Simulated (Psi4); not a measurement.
# C4H6O3 (acetic anhydride): M06-L/6-31G(d) (spherical functions)

Aim: the vertical ionisation energy of C4H6O3 (acetic anhydride) at M06-L/6-31G* (spherical functions), from 2 runs. Input form: a Python script.

Program for the calculation: Psi4 1.11.

2 further runs of the same task are left out: 2 set aside as unsound or not needed.

### 1 The system as given

C4H6O3 has 13 atoms, charge 0, and is taken as a singlet. SMILES: `CC(=O)OC(C)=O`. The shape is that of a PBE0-D4/def2-TZVP optimisation. This is one conformer, not always the lowest.

Bond lengths: C1–C2 1.492 Å, C2–O3 1.188 Å, C2–O4 1.383 Å, O4–C5 1.383 Å, C5–C6 1.492 Å, C5–O7 1.188 Å, C1–H8 1.091 Å, C1–H9 1.087 Å, C1–H10 1.093 Å, C6–H11 1.087 Å, C6–H12 1.093 Å, C6–H13 1.091 Å. Some angles: C1–C2–O3 126.9°, C1–C2–O4 110.1°, O3–C2–O4 122.9°, C2–O4–C5 120.4°, O4–C5–C6 110.1°, O4–C5–O7 122.9°, C6–C5–O7 126.9°, C2–C1–H8 110.2°, C2–C1–H9 109.7°, C2–C1–H10 109.0°.

### 2 A single-point energy at M06-L/6-31G(d) (spherical functions)

job.py reads:

```python
import psi4

psi4.set_memory(1600000000)
psi4.set_num_threads(1)
psi4.core.set_output_file('output.dat', False)

geom = psi4.geometry("""
C      0.857960    -0.726770     2.094270
C      0.911310    -0.692110     0.603240
O      1.720180    -1.211780    -0.094310
O     -0.174950     0.003410     0.104800
C     -0.082270     0.675940    -1.099870
C     -1.420660     0.737640    -1.757230
O      0.928680     1.160590    -1.492300
H     -0.132890    -1.037180     2.429550
H      1.619340    -1.403970     2.472960
H      1.031400     0.280880     2.479800
H     -1.376110     1.399130    -2.618690
H     -1.707560    -0.267800    -2.074750
H     -2.174430     1.082010    -1.047460
symmetry c1
""")

psi4.set_options({
    'puream': True,
    'e_convergence': 1e-09,
    'd_convergence': 1e-08,
    'scf_type': 'pk',
    'dft_radial_points': 99,
    'dft_spherical_points': 590,
})

result, w = psi4.energy("m06-l/6-31G*", return_wfn=True)
psi4.oeprop(w, "MULLIKEN_CHARGES", "QUADRUPOLE", "MAYER_INDICES", title="M06-L")
print(f'total energy {result:.8f} hartree = {result * 27.211386:.5f} eV')
```

On the command line:

```console
python job.py
```

output.dat:

```text
[...]
  Running in c1 symmetry.
[...]
  Nuclear repulsion =  303.855528391444523
[...]
  Multiplicity = 1
[...]
  Nalpha       = 27
  Nbeta        = 27
[...]
    Number of basis functions: 110
[...]
   @RKS iter   1:  -381.27915538965783   -3.04405e-01   8.74501e-03 DIIS/ADIIS
[...]
   @RKS iter  13:  -381.68218212834682   -3.01270e-12   1.71553e-09 DIIS
[...]
  @RKS Final Energy:  -381.68218212834682
   => Energetics <=
    Nuclear Repulsion Energy =            303.8555283914445226
    One-Electron Energy =               -1122.5429147302165802
    Two-Electron Energy =                 486.7546462717000963
    DFT Exchange-Correlation Energy =     -49.7494420612748627
    Empirical Dispersion Energy =           0.0000000000000000
    VV10 Nonlocal Energy =                  0.0000000000000000
    Total Energy =                       -381.6821821283468239
[...]
 Multipole Moments:
 ------------------------------------------------------------------------------------
     Multipole            Electronic (a.u.)      Nuclear  (a.u.)        Total (a.u.)
 ------------------------------------------------------------------------------------
 L = 1.  Multiply by 2.5417464519 to convert [e a0] to [Debye]
 Dipole X            :          3.5313086           -4.7680315           -1.2367229
 Dipole Y            :         -0.0684949            0.0923199            0.0238250
 Dipole Z            :         -2.1152605            2.8560312            0.7407707
 Magnitude           :                                                    1.4418018
 L = 2.  Multiply by 1.3450342976 to convert [e a0^2] to [Debye ang]
 Quadrupole XX       :       -241.8780767          211.7105930          -30.1674837
 Quadrupole XY       :         99.0078223          -99.0947927           -0.0869704
[...]
  Mulliken Charges: (a.u.)
   Center  Symbol    Alpha    Beta     Spin     Total
       1     C     3.32908  3.32908  0.00000 -0.65816
       2     C     2.65097  2.65097  0.00000  0.69807
       3     O     4.21509  4.21509  0.00000 -0.43018
       4     O     4.27240  4.27240  0.00000 -0.54480
       5     C     2.65096  2.65096  0.00000  0.69808
       6     C     3.32908  3.32908  0.00000 -0.65817
       7     O     4.21509  4.21509  0.00000 -0.43017
       8     H     0.39140  0.39140  0.00000  0.21719
       9     H     0.38864  0.38864  0.00000  0.22272
      10     H     0.38862  0.38862  0.00000  0.22275
      11     H     0.38864  0.38864  0.00000  0.22272
[...]
```

On the terminal:

```text
total energy -381.68218213 hartree = -10386.10119 eV
```

Wall time 47 s (1 thread of Intel Xeon 6975P-C (Granite Rapids), shared host); peak memory 0.57 GiB.

### 3 The doublet cation: energy and gradient at UM06-L/6-31G(d) (spherical functions)

job.py reads:

```python
import psi4

psi4.set_memory('1600 MB')
psi4.set_num_threads(1)
psi4.core.set_output_file('output.dat', False)

geom = psi4.geometry("""
1 2
C      1.62130943    -1.37339626     3.95759673
C      1.72212631    -1.30789835     1.13995839
O      3.25066909    -2.28993232    -0.17822007
O     -0.33060759     0.00644397     0.19804330
C     -0.15546777     1.27734148    -2.07845307
C     -2.68465832     1.39393758    -3.32068344
O      1.75495086     2.19319724    -2.82003830
H     -0.25112570    -1.95998614     4.59118411
H      3.06010910    -2.65311879     4.67321712
H      1.94906352     0.53078627     4.68614284
H     -2.60047102     2.64397251    -4.94860691
H     -3.22682074    -0.50606866    -3.92070928
H     -4.10907718     2.04470256    -1.97941253
units bohr
symmetry c1
""")

psi4.set_options({
    'basis': '6-31G*',
    'reference': 'uks',
    'puream': True,
    'e_convergence': 1e-09,
    'd_convergence': 1e-08,
    'scf_type': 'pk',
    'dft_radial_points': 99,
    'dft_spherical_points': 590,
    'maxiter': 100,
})

e_tot = psi4.gradient("m06-l", molecule=geom)
print('gradient / Eh bohr^-1')
print(e_tot.np.round(6))
```

On the command line:

```console
python job.py
```

output.dat:

```text
[...]
  Running in c1 symmetry.
[...]
  Nuclear repulsion =  303.855528338836393
[...]
  Multiplicity = 2
[...]
  Nalpha       = 27
  Nbeta        = 26
[...]
    Number of basis functions: 110
[...]
   @UKS iter   1:  -381.07109071203041   -9.63401e-02   6.79404e-03 DIIS/ADIIS
[...]
   @UKS iter  16:  -381.32388383441628   -1.70530e-12   4.86495e-09 DIIS
[...]
   @S^2 Observed:                7.552112739E-01
[...]
  @UKS Final Energy:  -381.32388383441628
   => Energetics <=
    Nuclear Repulsion Energy =            303.8555283388363932
    One-Electron Energy =               -1109.6473063786488638
    Two-Electron Energy =                 473.7914693803212458
    DFT Exchange-Correlation Energy =     -49.3235751749250255
    Empirical Dispersion Energy =           0.0000000000000000
    VV10 Nonlocal Energy =                  0.0000000000000000
    Total Energy =                       -381.3238838344162787
[...]
 Multipole Moments:
 ------------------------------------------------------------------------------------
     Multipole            Electronic (a.u.)      Nuclear  (a.u.)        Total (a.u.)
 ------------------------------------------------------------------------------------
 L = 1.  Multiply by 2.5417464519 to convert [e a0] to [Debye]
 Dipole X            :          3.6551936           -4.7680315           -1.1128379
 Dipole Y            :         -0.0708538            0.0923199            0.0214661
 Dipole Z            :         -2.1895231            2.8560312            0.6665081
 Magnitude           :                                                    1.2973442
[...]
  -Total Gradient:
     Atom            X                  Y                   Z
    ------   -----------------  -----------------  -----------------
       1       -0.003128984847     0.008124141442    -0.004918653369
       2        0.030866905130    -0.020791052095    -0.020650657802
       3       -0.025767751435     0.007524511687     0.020666017852
       4       -0.004867685926     0.000115437595     0.002913639896
       5        0.033358306065     0.019499774240    -0.017829749340
       6        0.002618335706    -0.008100149638     0.005219749209
       7       -0.030583198440    -0.006421251351     0.013092247907
       8        0.002588795183     0.001170380784     0.001397340647
       9       -0.001452985192     0.001317252971    -0.001060366963
      10       -0.001185271282    -0.003699792299     0.002431534634
      11        0.000211850928    -0.001299725672     0.001813621091
      12       -0.002591644870     0.003782306784    -0.000162161710
[...]
```

On the terminal:

```text
gradient / Eh bohr^-1
[[-3.1290e-03  8.1240e-03 -4.9190e-03]
 [ 3.0867e-02 -2.0791e-02 -2.0651e-02]
 [-2.5768e-02  7.5250e-03  2.0666e-02]
 [-4.8680e-03  1.1500e-04  2.9140e-03]
 [ 3.3358e-02  1.9500e-02 -1.7830e-02]
 [ 2.6180e-03 -8.1000e-03  5.2200e-03]
 [-3.0583e-02 -6.4210e-03  1.3092e-02]
 [ 2.5890e-03  1.1700e-03  1.3970e-03]
 [-1.4530e-03  1.3170e-03 -1.0600e-03]
 [-1.1850e-03 -3.7000e-03  2.4320e-03]
 [ 2.1200e-04 -1.3000e-03  1.8140e-03]
 [-2.5920e-03  3.7820e-03 -1.6200e-04]
 [-4.2000e-05 -1.2220e-03 -2.9270e-03]]
```

Wall time 92 s (1 thread of Intel Xeon 6975P-C (Granite Rapids), shared host); peak memory 0.58 GiB.

### 4 Outcome

At M06-L/6-31G* (spherical functions):

| quantity | value |
| --- | --- |
| singlet C4H6O3: total energy | -381.68218 Eh |
| singlet C4H6O3: dipole moment | 3.66 D |
| singlet C4H6O3: HOMO energy | -6.54 eV |
| singlet C4H6O3: LUMO energy | -1.30 eV |
| singlet C4H6O3: HOMO–LUMO gap | 5.24 eV |
| doublet cation: total energy | -381.32388 Eh |
| doublet cation: HOMO energy (highest over α and β) | -13.45 eV |
| doublet cation: LUMO energy (lowest over α and β) | -12.87 eV |
| doublet cation: ⟨S²⟩ | 0.755 |
| doublet cation: largest force on an atom | 2.189 eV/Å |
| vertical ionisation energy (to the doublet cation) | 9.750 eV |

What this shows: Removing an electron at fixed nuclei costs 9.75 eV (941 kJ/mol). −ε(HOMO) before ionisation, 6.54 eV, is 3.21 eV below this ionisation energy.
